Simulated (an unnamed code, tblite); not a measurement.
# Ga4Bi3As with GFN1-xTB from a Python script

These are simulated results from tblite 0.8.0, not measurements. The cell was built from a prototype and was relaxed with r2SCAN in plane waves (unnamed code). It may be hypothetical. All runs are without spin polarisation.

Space group Pmm2 (No. 25), orthorhombic; conventional cell a = 4.364 Å, b = 8.767 Å, c = 6.173 Å, 29.52 Å³ an atom. As has 4 Ga at 2.49–2.56 Å; Ga has 2 As at 2.56 Å and 2 Bi at 2.73 Å; Bi has 4 Ga at 2.71–2.73 Å; Ga has 1 As at 2.49 Å and 3 Bi at 2.72–2.78 Å; Bi has 4 Ga at 2.73–2.78 Å; Ga has 4 Bi at 2.71–2.73 Å.

tblite solves periodic systems at the zone centre alone, so the script builds a cluster of 2×1×2 conventional cells (32 atoms), which folds in a coarse mesh of k points.

run.py reads:

```python
import json
from ase import Atoms
from ase.build import make_supercell
from ase.units import Bohr, GPa, Hartree
from tblite.interface import Calculator

atoms = Atoms(['As', 'Ga', 'Bi', 'Ga', 'Bi', 'Ga', 'Bi', 'Ga'],
              cell=[[4.36364271, 0.0, 0.0], [0.0, 8.76693581, 0.0], [0.0, 0.0, 6.17306659]],
              scaled_positions=[[0.0, 0.0, 0.000284293], [0.5, 0.0, 0.784355905], [0.5, 0.760586508, 0.500909169], [0.0, 0.770335629, 0.236855316], [0.0, 0.5, 0.002415509], [0.5, 0.5, 0.737415323], [0.5, 0.239413492, 0.500909169], [0.0, 0.229664371, 0.236855316]],
              pbc=True)
cluster = make_supercell(atoms, [[2, 0, 0], [0, 1, 0], [0, 0, 2]])
calc = Calculator('GFN1-xTB', cluster.numbers, cluster.positions / Bohr, lattice=cluster.cell[:] / Bohr, periodic=cluster.pbc)
calc.set('temperature', 0.02 / Hartree)
calc.set('max-iter', 150)
res = calc.singlepoint()
levels = res.get('orbital-energies') * Hartree
nv = round(res.get('orbital-occupations').sum() / 2)
cells = len(cluster) // len(atoms)
out = {'energy_per_cell': res.get('energy') * Hartree / cells, 'homo': levels[nv - 1], 'lumo': levels[nv],
       'stress': (-res.get('virial') * Hartree / cluster.get_volume() / GPa).tolist(), 'charges': res.get('charges')[:len(atoms)].tolist(), 'electrons': 2 * nv / cells}
json.dump(out, open('results.json', 'w'))
for key, value in out.items():
    print(key, value)
```

Command: `python run.py`.

What it printed:

```
------------------------------------------------------------
  cycle        total energy    energy error   density error
------------------------------------------------------------
      1     -57.05439252080  -5.6965421E+01   3.3068054E-01
      2     -56.10890347251   9.4548905E-01   2.3515713E-01
      3     -53.67334949677   2.4355540E+00   3.8693154E-01
      4     -57.30013041672  -3.6267809E+00   1.0736681E-01
      5     -57.49823940008  -1.9810898E-01   3.6805096E-02
      6     -57.49298742515   5.2519749E-03   2.8202394E-02
      7     -57.49965545457  -6.6680294E-03   6.1975817E-03
      8     -57.50000397254  -3.4851797E-04   3.3048299E-03
      9     -57.50048494902  -4.8097648E-04   7.8662796E-04
     10     -57.50049840707  -1.3458051E-05   2.8990712E-04
     11     -57.50049775822   6.4885270E-07   2.6510944E-04
     12     -57.50049937822  -1.6200005E-06   9.8727664E-05
     13     -57.50049955903  -1.8081328E-07   2.6810389E-05
     14     -57.50049955862   4.1239900E-10   1.3425709E-05
------------------------------------------------------------

energy_per_cell -391.16707252087866
homo -5.253792347527513
lumo -5.081104336085815
stress [[11.134445321093125, -4.292831484476687e-07, 1.3032026197901868e-06], [-4.292831483879339e-07, 12.505307359882407, 1.4601014232473349e-06], [1.3032026201293992e-06, 1.4601014231191006e-06, 5.021808577900662]]
charges [-0.061186342484585016, 0.01469145727057311, 0.07637981580285191, -0.03840749895929807, 0.0901758803703312, -0.11957148008943458, 0.0764086003911828, -0.03837691570667298]
electrons 32.0
```

The cycle table is in hartree for the whole cluster, and the lines after it are in eV (the energy for one cell). The printed stress is in GPa and positive in compression, and the pressure is its mean diagonal.

GFN1-xTB gives a gap of 0.17 eV. On the same cell, plane-wave PBE (unnamed code, 6×4×4 k points and the special points) gives no gap (an overlap of 0.44 eV at the points read) and r2SCAN no gap (an overlap of 0.22 eV at the points read); on shared hosts these took about 83 and 160 core-seconds on the 8-atom cell. Spin-orbit coupling, left out in all these runs, can cut or reorder the gap by tenths of an eV, up to about 1 eV with Pb or Bi. xTB was fitted to molecules, so gaps, charges and pressures of solids can be far off, and the gap also depends on the size of the cluster.

The same script was run on cells scaled at fixed shape and fractional coordinates:

| volume (Å³/atom) | energy (meV/atom) | pressure (GPa, positive in compression) | gap (eV) |
| --- | --- | --- | --- |
| 25.98 | 348.2 | 23.65 | 0.22 |
| 27.75 | 135.6 | 15.34 | 0.20 |
| 29.52 | 0.0 | 9.55 | 0.17 |
| 31.29 | -81.6 | 5.43 | 0.15 |
| 33.06 | -124.1 | 2.42 | 0.14 |

The minimum lies beyond the largest of these volumes.

xTB was fitted mostly to molecules, and a small cluster samples few k points, so gaps, pressures and kinks along a curve can be far from a solid's.

Spin-orbit coupling is left out; in compounds of Pb, Bi, Tl or Hg it can lower a gap by up to about 1 eV, split its edges or invert the bands.
